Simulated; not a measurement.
# LiBH4: the cost of one run

Method: DFT PBE, scalar-relativistic, plane waves, PAW.

## (1) The system as given

Symmetry: I4_1/amd, No. 141, tetragonal system. Conventional cell: a = 6.187 Å, b = 6.187 Å, c = 5.603 Å, α = 90.00°, β = 90.00°, γ = 90.00°. Li (site symmetry -4m2) is surrounded by 8 H at 1.99 to 2.13 Å. B (site symmetry -4m2) is surrounded by 4 H at 1.52 Å. H (site symmetry m) is surrounded by 1 B at 1.52 Å and 2 Li at 1.99 to 2.13 Å.

As a file:

```cif
data_structure
_symmetry_space_group_name_H-M 'P 1'
_symmetry_Int_Tables_number 1
_cell_length_a 5.1953
_cell_length_b 5.1953
_cell_length_c 5.1953
_cell_angle_alpha 106.906
_cell_angle_beta 106.906
_cell_angle_gamma 114.734
_cell_volume 107.26
loop_
_atom_site_label
_atom_site_type_symbol
_atom_site_fract_x
_atom_site_fract_y
_atom_site_fract_z
_atom_site_occupancy
Li1 Li 0.75000 0.25000 0.50000 1
Li2 Li 0.00000 0.00000 0.00000 1
B1 B 0.25000 0.75000 0.50000 1
B2 B 0.50000 0.50000 0.00000 1
H1 H 0.13680 0.32110 0.81570 1
H2 H 0.07110 0.75540 0.68430 1
H3 H 0.50540 0.32110 0.18430 1
H4 H 0.07110 0.38680 0.31570 1
H5 H 0.61320 0.92890 0.68430 1
H6 H 0.67890 0.86320 0.18430 1
H7 H 0.24460 0.92890 0.31570 1
H8 H 0.67890 0.49460 0.81570 1
```

This is candidate A: zircon type (I4_1/amd, No. 141).

(A quick probe on a coarse mesh, which set the mesh and smearing, is not shown.)

## (3) Rough relaxation on the coarse mesh (candidate A)

The input, input.yaml:

```yaml
crystal:
  lattice:
    - [-3.0937291166, 3.0937291166, 2.8015888312]
    - [3.0937291166, -3.0937291166, 2.8015888312]
    - [3.0937291166, 3.0937291166, -2.8015888312]
  atoms:
    - { symbol: Li, position: [0.75, 0.25, 0.5] }
    - { symbol: Li, position: [0.0, 0.0, 0.0] }
    - { symbol: B, position: [0.25, 0.75, 0.5] }
    - { symbol: B, position: [0.5, 0.5, 0.0] }
    - { symbol: H, position: [0.1368, 0.3211, 0.8157] }
    - { symbol: H, position: [0.0711, 0.7554, 0.6843] }
    - { symbol: H, position: [0.5054, 0.3211, 0.1843] }
    - { symbol: H, position: [0.0711, 0.3868, 0.3157] }
    - { symbol: H, position: [0.6132, 0.9289, 0.6843] }
    - { symbol: H, position: [0.6789, 0.8632, 0.1843] }
    - { symbol: H, position: [0.2446, 0.9289, 0.3157] }
    - { symbol: H, position: [0.6789, 0.4946, 0.8157] }
basis:
  ecutwfc: 420
kpoints:
  mp_grid: { grid: [4, 4, 4] }
hamiltonian:
  xc: pbe
scf:
  occupations: { method: gaussian, width: 0.1 }
  lower_state_search: "off"
output:
  forces: true
  stress: true
  eigenvalues: true
relax:
  adjacent_minimum: "off"
  f_tol: 0.04
  max_steps: 70
  cell: { stress_tol: 0.4 }
```

Command:

```bash
> dft run input.yaml --threads 1 --pin off --max-ram 2560MiB --backend cpu --events-out ev --progress --plain --runs-dir out
```

Q: Estimate wall time and peak memory on 1 thread of Arm Neoverse V1, shared host.

About 26 s, with a peak of 0.36 GiB.
